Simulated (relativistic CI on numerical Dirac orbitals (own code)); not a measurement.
# C⁴⁺: one ion under different settings

Aim: see what numerical and physical settings do to the SCF, the total energy and the lowest levels of C⁴⁺.

Program: relativistic CI on numerical Dirac orbitals (own code) version 3. Level of theory: Dirac-Coulomb-Breit CI, KLI orbitals optimised for each configuration, model QED (radiative potential, 1s self-energy scaled to tabulated hydrogen-like ionisation energies), numerical settings as typed. These are calculated values, not measurements, unless marked.

## (1) What is computed

| Property | Result |
| --- | --- |
| ion | C⁴⁺ (C V) |
| nuclear charge | 6 |
| electrons | 2 |
| isotope | A = 12 |

## (2) Usual settings

Settings of the run:

```ini
atom C  Z=6  charge=4  electrons=2
nucleus A=12  rms_radius_fm=2.4702
hamiltonian dirac-coulomb  breit=on  qed=on  c_scale=1
orbitals kli  potential=per-configuration
slater_scale 1
correlation none
mixing on
grid step=0.0125 r_max=16.6
scf mixing=0.4 start=green max_iterations=150 tolerance=2e-08 node_fill=0.05
configurations
  1s2
  1s 2s
  1s 2p
end
```

Run with:

```console
python run_levels.py task.json out
```

task.json lists these runs, among others, and the program works through them in turn.

From the run's result record (rounded, not every field):

```text
{
  "status": "converged",
  "levels [i, E_cm, J2, conf, term, w_term, w_jj]": [
    [0, 0, 0, "1s2", "1S", 1, 1],
    [1, 2402183.9, 2, "1s 2s", "3S", 1, 1],
    [2, 2446291.1, 2, "1s 2p", "3P*", 1, 0.6712],
    [3, 2446306.2, 0, "1s 2p", "3P*", 1, 1],
    [4, 2446424.4, 4, "1s 2p", "3P*", 1, 1],
    [5, 2447138.5, 0, "1s 2s", "1S", 1, 1],
    [6, 2477947.5, 2, "1s 2p", "1P*", 1, 0.6712]
  ],
  "total_energy [Ha]": -32.371942746,
  "n_levels_all": 7,
  "overlap": 7.10805e-14,
  "scf_iterations": [8, 8, 8],
  "orbital_energies [Ha]": {"1s": -14.4231},
  "configurations [conf, odd, states, E_av_Ha, breit_Ha, qed_Ha]": [
    ["1s2", 0, 1, -32.37598365, 0.002447, 0.001594],
    ["1s 2s", 0, 4, -21.3761484, 0.0001046, 0.0009658],
    ["1s 2p", 1, 12, -21.19000061, 0.0001272, 0.0008824]
  ],
  "scf_steps of the first configuration [iteration, E_Ha, residual, outer_eigenvalue_Ha]": [
    [1, -32.26634443, 0.53, -16.97],
    [2, -32.33801646, 0.312, -15.89],
    [3, -32.37593468, 0.00486, -14.41],
    [4, -32.37598091, 0.00204, -14.43],
    [5, -32.37598365, 3.22e-05, -14.42],
    [6, -32.37598365, 9.74e-06, -14.42],
    [7, -32.37598365, 2.8e-08, -14.42],
    [8, -32.37598365, 1.78e-09, -14.42]
  ]
}
```

It took 0.042 s on 1 thread, shared host.

## (3) Nuclear radius 3.2113

Settings: those of step 2 with these lines changed.

```diff
@@ -1,3 +1,3 @@
 atom C  Z=6  charge=4  electrons=2
-nucleus A=12  rms_radius_fm=2.4702
+nucleus A=12  rms_radius_fm=3.2113
 hamiltonian dirac-coulomb  breit=on  qed=on  c_scale=1
```

From the record:

```text
{
  "status": "converged",
  "levels [i, E_cm, J2, conf, term, w_term]": [
    [0, 0, 0, "1s2", "1S", 1],
    [1, 2402183.8, 2, "1s 2s", "3S", 1],
    [2, 2446291, 2, "1s 2p", "3P*", 1],
    [3, 2446306.1, 0, "1s 2p", "3P*", 1],
    [4, 2446424.3, 4, "1s 2p", "3P*", 1],
    [5, 2447138.4, 0, "1s 2s", "1S", 1],
    [6, 2477947.4, 2, "1s 2p", "1P*", 1]
  ],
  "total_energy [Ha]": -32.371942034,
  "n_levels_all": 7,
  "overlap": 7.22699e-14,
  "scf_iterations": [8, 8, 8],
  "orbital_energies [Ha]": {"1s": -14.4231},
  "configurations [conf, odd, states, E_av_Ha, breit_Ha, qed_Ha]": [
    ["1s2", 0, 1, -32.37598293, 0.002447, 0.001594],
    ["1s 2s", 0, 4, -21.37614801, 0.0001046, 0.0009658],
    ["1s 2p", 1, 12, -21.19000035, 0.0001272, 0.0008824]
  ],
  "scf_steps of the first configuration [iteration, E_Ha, residual, outer_eigenvalue_Ha]": [
    [1, -32.26634373, 0.53, -16.97],
    [2, -32.33801575, 0.312, -15.89],
    [3, -32.37593396, 0.00486, -14.41],
    [4, -32.37598019, 0.00204, -14.43],
    [5, -32.37598293, 3.22e-05, -14.42],
    [6, -32.37598293, 9.74e-06, -14.42],
    [7, -32.37598293, 2.8e-08, -14.42],
    [8, -32.37598293, 1.78e-09, -14.42]
  ]
}
```

Wall time 0.043 s (1 thread, shared host).

The changed nuclear radius is not that of the isotope named.

## (4) End of the grid 11.62, potential mixing 0.9

Settings of the run:

```ini
atom C  Z=6  charge=4  electrons=2
nucleus A=12  rms_radius_fm=2.4702
hamiltonian dirac-coulomb  breit=on  qed=on  c_scale=1
orbitals kli  potential=per-configuration
slater_scale 1
correlation none
mixing on
grid step=0.0125 r_max=11.62
scf mixing=0.9 start=green max_iterations=150 tolerance=2e-08 node_fill=0.05
configurations
  1s2
  1s 2s
  1s 2p
end
```

From the record:

```text
{
  "status": "converged",
  "levels [i, E_cm, J2, conf, term, w_term]": [
    [0, 0, 0, "1s2", "1S", 1],
    [1, 2402183.9, 2, "1s 2s", "3S", 1],
    [2, 2446291.1, 2, "1s 2p", "3P*", 1],
    [3, 2446306.2, 0, "1s 2p", "3P*", 1],
    [4, 2446424.4, 4, "1s 2p", "3P*", 1],
    [5, 2447138.5, 0, "1s 2s", "1S", 1],
    [6, 2477947.5, 2, "1s 2p", "1P*", 1]
  ],
  "total_energy [Ha]": -32.371942746,
  "n_levels_all": 7,
  "overlap": 7.10981e-14,
  "scf_iterations": [6, 6, 6],
  "orbital_energies [Ha]": {"1s": -14.4231},
  "configurations [conf, odd, states, E_av_Ha, breit_Ha, qed_Ha]": [
    ["1s2", 0, 1, -32.37598365, 0.002447, 0.001594],
    ["1s 2s", 0, 4, -21.3761484, 0.0001046, 0.0009658],
    ["1s 2p", 1, 12, -21.19000061, 0.0001272, 0.0008824]
  ],
  "scf_steps of the first configuration [iteration, E_Ha, residual, outer_eigenvalue_Ha]": [
    [1, -32.26634443, 0.53, -16.97],
    [2, -32.375776, 0.0327, -14.58],
    [3, -32.3759834, 0.000433, -14.42],
    [4, -32.37598365, 9.37e-06, -14.42],
    [5, -32.37598365, 7.58e-07, -14.42],
    [6, -32.37598365, 1e-08, -14.42]
  ]
}
```

It took 0.037 s on 1 thread, shared host.

## (5) Iteration limit 30

Settings: those of step 4 with these lines changed.

```diff
@@ -7,4 +7,4 @@
 mixing on
-grid step=0.0125 r_max=11.62
-scf mixing=0.9 start=green max_iterations=150 tolerance=2e-08 node_fill=0.05
+grid step=0.0125 r_max=16.6
+scf mixing=0.4 start=green max_iterations=30 tolerance=2e-08 node_fill=0.05
 configurations
```

From the record:

```text
{
  "status": "converged",
  "levels [i, E_cm, J2, conf, term, w_term]": [
    [0, 0, 0, "1s2", "1S", 1],
    [1, 2402183.9, 2, "1s 2s", "3S", 1],
    [2, 2446291.1, 2, "1s 2p", "3P*", 1],
    [3, 2446306.2, 0, "1s 2p", "3P*", 1],
    [4, 2446424.4, 4, "1s 2p", "3P*", 1],
    [5, 2447138.5, 0, "1s 2s", "1S", 1],
    [6, 2477947.5, 2, "1s 2p", "1P*", 1]
  ],
  "total_energy [Ha]": -32.371942746,
  "n_levels_all": 7,
  "overlap": 7.10805e-14,
  "scf_iterations": [8, 8, 8],
  "orbital_energies [Ha]": {"1s": -14.4231},
  "configurations [conf, odd, states, E_av_Ha, breit_Ha, qed_Ha]": [
    ["1s2", 0, 1, -32.37598365, 0.002447, 0.001594],
    ["1s 2s", 0, 4, -21.3761484, 0.0001046, 0.0009658],
    ["1s 2p", 1, 12, -21.19000061, 0.0001272, 0.0008824]
  ],
  "scf_steps of the first configuration [iteration, E_Ha, residual, outer_eigenvalue_Ha]": [
    [1, -32.26634443, 0.53, -16.97],
    [2, -32.33801646, 0.312, -15.89],
    [3, -32.37593468, 0.00486, -14.41],
    [4, -32.37598091, 0.00204, -14.43],
    [5, -32.37598365, 3.22e-05, -14.42],
    [6, -32.37598365, 9.74e-06, -14.42],
    [7, -32.37598365, 2.8e-08, -14.42],
    [8, -32.37598365, 1.78e-09, -14.42]
  ]
}
```

It took 0.042 s on 1 thread, shared host.

## (6) Start potential bare, speed-of-light factor 0.8, tolerance 1e-05

Settings of the run:

```ini
atom C  Z=6  charge=4  electrons=2
nucleus A=12  rms_radius_fm=2.4702
hamiltonian dirac-coulomb  breit=on  qed=on  c_scale=0.8
orbitals kli  potential=per-configuration
slater_scale 1
correlation none
mixing on
grid step=0.0125 r_max=16.6
scf mixing=0.4 start=bare max_iterations=150 tolerance=1e-05 node_fill=0.05
configurations
  1s2
  1s 2s
  1s 2p
end
```

From the record:

```text
{
  "status": "converged",
  "levels [i, E_cm, J2, conf, term, w_term]": [
    [0, 0, 0, "1s2", "1S", 1],
    [1, 2402407.1, 2, "1s 2s", "3S", 1],
    [2, 2446651.5, 2, "1s 2p", "3P*", 0.9999],
    [3, 2446675.9, 0, "1s 2p", "3P*", 1],
    [4, 2446860.3, 4, "1s 2p", "3P*", 1],
    [5, 2447459.1, 0, "1s 2s", "1S", 1],
    [6, 2478313.3, 2, "1s 2p", "1P*", 0.9999]
  ],
  "total_energy [Ha]": -32.378862058,
  "n_levels_all": 7,
  "overlap": 6.79867e-14,
  "scf_iterations": [6, 6, 6],
  "orbital_energies [Ha]": {"1s": -14.4267},
  "configurations [conf, odd, states, E_av_Ha, breit_Ha, qed_Ha]": [
    ["1s2", 0, 1, -32.38431858, 0.003824, 0.001633],
    ["1s 2s", 0, 4, -21.38202172, 0.0001635, 0.0009892],
    ["1s 2p", 1, 12, -21.19521761, 0.0001988, 0.0009037]
  ],
  "scf_steps of the first configuration [iteration, E_Ha, residual, outer_eigenvalue_Ha]": [
    [1, -32.27284935, 0.716, -18.01],
    [2, -32.34554513, 0.43, -16.52],
    [3, -32.38416177, 0.011, -14.38],
    [4, -32.38431382, 0.00231, -14.44],
    [5, -32.38431858, 1.76e-05, -14.43],
    [6, -32.38431858, 1.97e-06, -14.43]
  ]
}
```

It took 0.036 s on 1 thread, shared host.

With a scaled speed of light this is not the real ion; the QED potentials keep the true α and change only through the orbitals.

## (7) Comparison

| setting | total energy less usual (Ha) | largest shift of a level among the lowest eight of both runs, same label and place (cm⁻¹) | SCF iterations | time | lowest level | kind of change |
| --- | --- | --- | --- | --- | --- | --- |
| usual | 0 | 0 | 24 | 0.042 s | 1s2 1S0 | - |
| nuclear radius 3.2113 | 7.13e-07 | 0.100 | 24 | 0.043 s | 1s2 1S0 | unphysical constant |
| end of the grid 11.62, potential mixing 0.9 | 0 | 0 | 18 | 0.037 s | 1s2 1S0 | numerical |
| iteration limit 30 | 0 | 0 | 24 | 0.042 s | 1s2 1S0 | numerical |
| start potential bare, speed-of-light factor 0.8, tolerance 1e-05 | -0.00692 | 436 | 18 | 0.036 s | 1s2 1S0 | unphysical constant |

## (8) Outcome

```
                    quantity        value
lowest level, usual settings      1s2 1S0
                total energy  -32.3719 Ha
            first excitation    297.83 eV
```

What this shows: Among the runs whose levels can be followed, they move most under «start potential bare, speed-of-light factor 0.8, tolerance 1e-05» (unphysical constant), by up to 436 cm⁻¹. Only the listed configurations are in the model.
